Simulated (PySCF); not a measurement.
# [OsOCl4]2+: forces at shaken geometries

Aim: move all atoms of relaxed [OsOCl4]2+ at random and read energies and forces. The species was built from a template and needn't be a known compound.

Computed with PySCF 2.14.0. Level: PBE0, Os def2-SVP with ECP60, O def2-SVP, Cl def2-SVP; scalar-relativistic core potentials, no spin–orbit coupling.

2 further runs of the same task are left out: 2 for a known fault of the program. Runs told in other sessions of the task aren't counted.

### 1 The starting structure

6 atoms, charge 2, spin multiplicity 1.

Bond lengths: Os1–O2 1.636 Å, Os1–Cl3 2.359 Å, Os1–Cl4 2.213 Å, Os1–Cl5 2.213 Å, Os1–Cl6 2.180 Å. Angles: O2–Os1–Cl3 115.0°, O2–Os1–Cl4 101.9°, O2–Os1–Cl5 101.9°, O2–Os1–Cl6 112.3°, Cl3–Os1–Cl4 73.2°, Cl3–Os1–Cl5 73.2°, Cl3–Os1–Cl6 132.7°, Cl4–Os1–Cl5 144.7°, Cl4–Os1–Cl6 97.3°, Cl5–Os1–Cl6 97.3°.

As a file:

```csv
atom,x (Å),y (Å),z (Å)
Os1,-0.00898,-0.01541,0.29369
O2,0.42177,0.73078,1.68397
Cl3,0.63807,1.10361,-1.67932
Cl4,1.90601,-0.91612,-0.35281
Cl5,-1.74552,1.19359,-0.35378
Cl6,-1.08472,-1.87715,0.65244
```

Formal oxidation states: Os +8. An earlier session relaxed this geometry at PBE0, Os def2-SVP with ECP60, O def2-SVP, Cl def2-SVP (singlet, point group Cs).

Its energy there is -2004.493769 Eh.

### 2 Atoms moved at random, σ = 0.15 Å

Contents of run.py (the lines that set the calculation):

```python
mol = gto.M(atom='''
Os     0.07158    -0.05185     0.21074
O      0.28678     0.34546     1.61141
Cl     0.50063     1.01494    -1.76191
Cl     1.79103    -0.72592    -0.14501
Cl    -1.67270     1.39861    -0.37506
Cl    -0.85070    -1.76195     0.70399''',
    basis={'Os': 'def2-SVP', 'O': 'def2-SVP', 'Cl': 'def2-SVP'},
    ecp={'Os': 'def2-SVP'},
    charge=2, spin=0)
mf = dft.RKS(mol, xc='PBE0')
mf.grids.atom_grid = (50, 194)
mf = mf.density_fit()  # fitting sets: Os def2-universal-JKFIT, O def2-universal-JKFIT, Cl def2-universal-JKFIT
mf.conv_tol = 1e-08; mf.max_cycle = 55
mf.kernel(dm0)  # dm0: the density of the relaxed state
```

Run with:

```sh
$ OMP_NUM_THREADS=2 python run.py
```

The program printed:

```text
init E= -2004.61878066719
  HOMO = -0.705139823430237  LUMO = -0.630705065743483  gap/eV = 2.02547
cycle= 1 E= -2004.25282341309  delta_E= 0.366  |g|= 0.483  |ddm|= 1.52
  HOMO = -0.640256766277021  LUMO = -0.597710647250063  gap/eV = 1.15774
cycle= 2 E= -2003.32813601461  delta_E= 0.925  |g|= 1.83  |ddm|=  2.8
  HOMO = -0.687724307074423  LUMO = -0.630243235621606  gap/eV = 1.56414
cycle= 3 E= -2004.29143388722  delta_E= -0.963  |g|= 0.393  |ddm|=  2.3
  HOMO = -0.70061109382151  LUMO = -0.64250804681906  gap/eV = 1.58106
cycle= 4 E= -2004.314633893  delta_E= -0.0232  |g|= 0.225  |ddm|= 0.555
  HOMO = -0.706239528357093  LUMO = -0.639621058232345  gap/eV = 1.81278
cycle= 5 E= -2004.32473319563  delta_E= -0.0101  |g|= 0.111  |ddm|= 0.313
  HOMO = -0.704428381715718  LUMO = -0.638084683019797  gap/eV = 1.80530
cycle= 6 E= -2004.32757060544  delta_E= -0.00284  |g|= 0.0385  |ddm|= 0.152
  HOMO = -0.704919785750622  LUMO = -0.638296296058171  gap/eV = 1.81292
cycle= 7 E= -2004.32796943407  delta_E= -0.000399  |g|= 0.0182  |ddm|= 0.0402
  HOMO = -0.705261666916158  LUMO = -0.637921533535658  gap/eV = 1.83242
cycle= 8 E= -2004.32805856622  delta_E= -8.91e-05  |g|= 0.00673  |ddm|= 0.0228
  HOMO = -0.705393948042475  LUMO = -0.638084955327379  gap/eV = 1.83157
cycle= 9 E= -2004.32807088202  delta_E= -1.23e-05  |g|= 0.00437  |ddm|= 0.0129
  HOMO = -0.705353678084153  LUMO = -0.638065859037331  gap/eV = 1.83099
cycle= 10 E= -2004.32807510369  delta_E= -4.22e-06  |g|= 0.00165  |ddm|= 0.0046
  HOMO = -0.705424946830953  LUMO = -0.638111262312731  gap/eV = 1.83170
cycle= 11 E= -2004.32807636014  delta_E= -1.26e-06  |g|= 0.000497  |ddm|= 0.0044
  HOMO = -0.705423873406672  LUMO = -0.638106769805346  gap/eV = 1.83179
cycle= 12 E= -2004.32807648125  delta_E= -1.21e-07  |g|= 0.000211  |ddm|= 0.00196
  HOMO = -0.7054283462934  LUMO = -0.638106199238308  gap/eV = 1.83193
cycle= 13 E= -2004.32807649979  delta_E= -1.85e-08  |g|= 3.92e-05  |ddm|= 0.000554
  HOMO = -0.705430013982418  LUMO = -0.638108331752112  gap/eV = 1.83192
cycle= 14 E= -2004.32807650082  delta_E= -1.03e-09  |g|= 1.3e-05  |ddm|= 0.000147
  HOMO = -0.705428827702489  LUMO = -0.638107606208365  gap/eV = 1.83190
Extra cycle  E= -2004.32807650059  delta_E= 2.3e-10  |g|= 3.28e-05  |ddm|= 6.12e-05
converged SCF energy = -2004.32807650059
```

Wall time 6.5 s (2 threads of Arm Neoverse V1, shared host).

Read off: E = -2004.328077 Eh (+4.509 eV from the relaxed state), HOMO -19.20 eV, LUMO -17.36 eV, Mulliken charge on Os1 +0.81 e, largest force component 17.878 eV/Å. The gap is small, and the closed shell wasn't tested for a lower spin-broken solution.

```csv
atom,Fx,Fy,Fz (eV/Å)
Os1,-13.470,3.022,-13.017
O2,3.141,7.904,17.878
Cl3,0.757,1.139,-1.675
Cl4,13.489,-5.340,-3.647
Cl5,-0.031,-0.439,0.292
Cl6,-3.886,-6.286,0.169
```

### 3 Atoms moved at random, σ = 0.1 Å

Contents of run.py (the lines that set the calculation):

```python
mol = gto.M(atom='''
Os     0.04400     0.04239     0.31646
O      0.50737     0.74413     1.80463
Cl     0.73070     1.03363    -1.79044
Cl     1.85898    -1.06156    -0.51600
Cl    -1.71347     1.24361    -0.31321
Cl    -1.30096    -1.78291     0.74273''',
    basis={'Os': 'def2-SVP', 'O': 'def2-SVP', 'Cl': 'def2-SVP'},
    ecp={'Os': 'def2-SVP'},
    charge=2, spin=0)
mf = dft.RKS(mol, xc='PBE0')
mf.grids.atom_grid = (50, 194)
mf = mf.density_fit()  # fitting sets: Os def2-universal-JKFIT, O def2-universal-JKFIT, Cl def2-universal-JKFIT
mf.conv_tol = 1e-08; mf.max_cycle = 55
mf.kernel(dm0)  # dm0: the density of the relaxed state
```

Run with:

```sh
$ OMP_NUM_THREADS=2 python run.py
```

The program printed:

```text
init E= -2004.25172595536
  HOMO = -0.768509287085583  LUMO = -0.705115567810411  gap/eV = 1.72503
cycle= 1 E= -2004.43704953163  delta_E= -0.185  |g|= 0.376  |ddm|= 0.706
  HOMO = -0.706433278483595  LUMO = -0.616792820688318  gap/eV = 2.43924
cycle= 2 E= -2003.85895237148  delta_E= 0.578  |g|= 1.47  |ddm|= 1.93
  HOMO = -0.721783115646359  LUMO = -0.6633037311179  gap/eV = 1.59131
cycle= 3 E= -2004.46309164524  delta_E= -0.604  |g|= 0.237  |ddm|= 1.54
  HOMO = -0.71979684222272  LUMO = -0.659809697684484  gap/eV = 1.63233
cycle= 4 E= -2004.46825663159  delta_E= -0.00516  |g|= 0.174  |ddm|= 0.334
  HOMO = -0.723598647675767  LUMO = -0.662992386752358  gap/eV = 1.64918
cycle= 5 E= -2004.47403387786  delta_E= -0.00578  |g|= 0.0777  |ddm|= 0.147
  HOMO = -0.724247442889058  LUMO = -0.663048180836371  gap/eV = 1.66532
cycle= 6 E= -2004.47559180557  delta_E= -0.00156  |g|= 0.0277  |ddm|= 0.112
  HOMO = -0.72486944234806  LUMO = -0.661551389712486  gap/eV = 1.72297
cycle= 7 E= -2004.47572392867  delta_E= -0.000132  |g|= 0.0175  |ddm|= 0.0549
  HOMO = -0.724008088502385  LUMO = -0.66165955113608  gap/eV = 1.69659
cycle= 8 E= -2004.47583009938  delta_E= -0.000106  |g|= 0.00433  |ddm|= 0.0243
  HOMO = -0.724037184461278  LUMO = -0.661599038586889  gap/eV = 1.69903
cycle= 9 E= -2004.47583379373  delta_E= -3.69e-06  |g|= 0.00249  |ddm|= 0.00556
  HOMO = -0.724052446132093  LUMO = -0.661617678550122  gap/eV = 1.69894
cycle= 10 E= -2004.47583573097  delta_E= -1.94e-06  |g|= 0.000788  |ddm|= 0.00293
  HOMO = -0.724053183568662  LUMO = -0.661616861432787  gap/eV = 1.69898
cycle= 11 E= -2004.47583600027  delta_E= -2.69e-07  |g|= 0.000337  |ddm|= 0.00197
  HOMO = -0.724052080930786  LUMO = -0.661619832411209  gap/eV = 1.69887
cycle= 12 E= -2004.47583605595  delta_E= -5.57e-08  |g|= 0.000223  |ddm|= 0.00107
  HOMO = -0.724051242204104  LUMO = -0.661621237851949  gap/eV = 1.69881
cycle= 13 E= -2004.47583607687  delta_E= -2.09e-08  |g|= 5.97e-05  |ddm|= 0.000665
  HOMO = -0.724051669607537  LUMO = -0.661621880968999  gap/eV = 1.69880
cycle= 14 E= -2004.47583607811  delta_E= -1.24e-09  |g|= 8.66e-06  |ddm|= 0.000104
  HOMO = -0.724051436058564  LUMO = -0.661621606343136  gap/eV = 1.69880
Extra cycle  E= -2004.47583607793  delta_E= 1.75e-10  |g|= 2.67e-05  |ddm|= 4.65e-05
converged SCF energy = -2004.47583607793
```

Wall time 6.3 s (2 threads of Arm Neoverse V1, shared host).

Read off: E = -2004.475836 Eh (+0.488 eV from the relaxed state), HOMO -19.70 eV, LUMO -18.00 eV, Mulliken charge on Os1 +0.90 e, largest force component 3.942 eV/Å. The gap is small, and the closed shell wasn't tested for a lower spin-broken solution.

```csv
atom,Fx,Fy,Fz (eV/Å)
Os1,-0.093,-0.254,2.997
O2,-0.909,-1.651,-3.942
Cl3,-0.252,-0.239,0.793
Cl4,-0.864,0.619,0.510
Cl5,0.633,0.046,0.010
Cl6,1.487,1.479,-0.368
```

### 4 Atoms moved at random, σ = 0.15 Å

Contents of run.py (the lines that set the calculation):

```python
mol = gto.M(atom='''
Os     0.10535    -0.01526     0.51265
O      0.44433     0.52651     1.74393
Cl     0.73721     1.24661    -1.65253
Cl     1.82985    -0.88868    -0.57742
Cl    -1.57650     1.33518    -0.47891
Cl    -1.41362    -1.98508     0.69645''',
    basis={'Os': 'def2-SVP', 'O': 'def2-SVP', 'Cl': 'def2-SVP'},
    ecp={'Os': 'def2-SVP'},
    charge=2, spin=0)
mf = dft.RKS(mol, xc='PBE0')
mf.grids.atom_grid = (50, 194)
mf = mf.density_fit()  # fitting sets: Os def2-universal-JKFIT, O def2-universal-JKFIT, Cl def2-universal-JKFIT
mf.conv_tol = 1e-08; mf.max_cycle = 55
mf.kernel(dm0)  # dm0: the density of the relaxed state
```

Run with:

```sh
$ OMP_NUM_THREADS=2 python run.py
```

The program printed:

```text
init E= -2004.27662067626
  HOMO = -0.771636120481646  LUMO = -0.694165092816885  gap/eV = 2.10809
cycle= 1 E= -2004.19337518583  delta_E= 0.0832  |g|= 0.767  |ddm|= 1.49
  HOMO = -0.622011394146365  LUMO = -0.565829281956103  gap/eV = 1.52879
cycle= 2 E= -2000.92452297942  delta_E= 3.27  |g|= 3.02  |ddm|= 3.71
  HOMO = -0.671670125533963  LUMO = -0.599935478301713  gap/eV = 1.95200
cycle= 3 E= -2004.0095688803  delta_E= -3.09  |g|= 1.17  |ddm|= 3.64
  HOMO = -0.692632666748089  LUMO = -0.642330845760931  gap/eV = 1.36878
cycle= 4 E= -2004.29631230015  delta_E= -0.287  |g|= 0.344  |ddm|= 1.27
  HOMO = -0.682462789385093  LUMO = -0.648850413476465  gap/eV = 0.91464
cycle= 5 E= -2004.1611494032  delta_E= 0.135  |g|= 0.669  |ddm|= 1.29
  HOMO = -0.69703011164157  LUMO = -0.645879740363867  gap/eV = 1.39187
cycle= 6 E= -2004.32571976137  delta_E= -0.165  |g|= 0.0711  |ddm|= 0.957
  HOMO = -0.701480528597466  LUMO = -0.644522967383408  gap/eV = 1.54989
cycle= 7 E= -2004.32502253414  delta_E= 0.000697  |g|= 0.0828  |ddm|= 0.156
  HOMO = -0.701841270944283  LUMO = -0.642894667639418  gap/eV = 1.60402
cycle= 8 E= -2004.32717339262  delta_E= -0.00215  |g|= 0.0349  |ddm|= 0.135
  HOMO = -0.702377744301512  LUMO = -0.642446300701333  gap/eV = 1.63082
cycle= 9 E= -2004.32758440197  delta_E= -0.000411  |g|= 0.0087  |ddm|= 0.0524
  HOMO = -0.703000117613895  LUMO = -0.642564110145393  gap/eV = 1.64455
cycle= 10 E= -2004.3276199743  delta_E= -3.56e-05  |g|= 0.00634  |ddm|= 0.0314
  HOMO = -0.702792567990017  LUMO = -0.642621529721111  gap/eV = 1.63734
cycle= 11 E= -2004.3276327526  delta_E= -1.28e-05  |g|= 0.00461  |ddm|= 0.0137
  HOMO = -0.702508096842172  LUMO = -0.642765557725761  gap/eV = 1.62568
cycle= 12 E= -2004.32764261436  delta_E= -9.86e-06  |g|= 0.00113  |ddm|= 0.0104
  HOMO = -0.702487401076803  LUMO = -0.642807494413902  gap/eV = 1.62397
cycle= 13 E= -2004.32764379864  delta_E= -1.18e-06  |g|= 0.000219  |ddm|= 0.00782
  HOMO = -0.702508596458039  LUMO = -0.642794611444999  gap/eV = 1.62490
cycle= 14 E= -2004.32764382313  delta_E= -2.45e-08  |g|= 0.000142  |ddm|= 0.000856
  HOMO = -0.702499061729383  LUMO = -0.642799641433841  gap/eV = 1.62450
cycle= 15 E= -2004.32764383457  delta_E= -1.14e-08  |g|= 3.66e-05  |ddm|= 0.000592
  HOMO = -0.702499724582009  LUMO = -0.642799831072406  gap/eV = 1.62452
cycle= 16 E= -2004.32764383489  delta_E= -3.16e-10  |g|= 2.56e-05  |ddm|= 0.000118
  HOMO = -0.702493443471164  LUMO = -0.6428027231019  gap/eV = 1.62427
Extra cycle  E= -2004.32764383085  delta_E= 4.04e-09  |g|= 0.000112  |ddm|= 0.000194
converged SCF energy = -2004.32764383085
```

Wall time 6.7 s (2 threads of Arm Neoverse V1, shared host).

Result: E = -2004.327644 Eh (+4.521 eV from the relaxed state), HOMO -19.12 eV, LUMO -17.49 eV, Mulliken charge on Os1 +0.94 e, largest force component 31.686 eV/Å. The gap is small, and the closed shell wasn't tested for a lower spin-broken solution.

```csv
atom,Fx,Fy,Fz (eV/Å)
Os1,-10.949,-12.263,-31.686
O2,8.220,12.221,29.067
Cl3,-0.366,-0.545,1.552
Cl4,0.959,-1.180,0.338
Cl5,0.063,-0.455,0.720
Cl6,2.073,2.222,0.009
```

### 5 The displacements side by side

| σ (Å) | energy rise (eV) | harmonic estimate −½ F·u (eV) | largest force component (eV/Å) |
| --- | --- | --- | --- |
| 0.15 | 4.509 | 4.999 | 17.88 |
| 0.1 | 0.488 | 0.473 | 3.94 |
| 0.15 | 4.521 | 5.040 | 31.69 |

Every displacement raises the energy. For a harmonic well the rise equals −½ F·u; the two differ by at most 11 % here (a move with σ = 0.15 Å), from anharmonicity, the grid and the small forces left at the relaxed point. The largest moves cost over 1 eV, far outside the harmonic range, so agreement there can come from errors that cancel between squeezed and stretched bonds. The bases are small and lack diffuse functions. Spin–orbit coupling is left out.
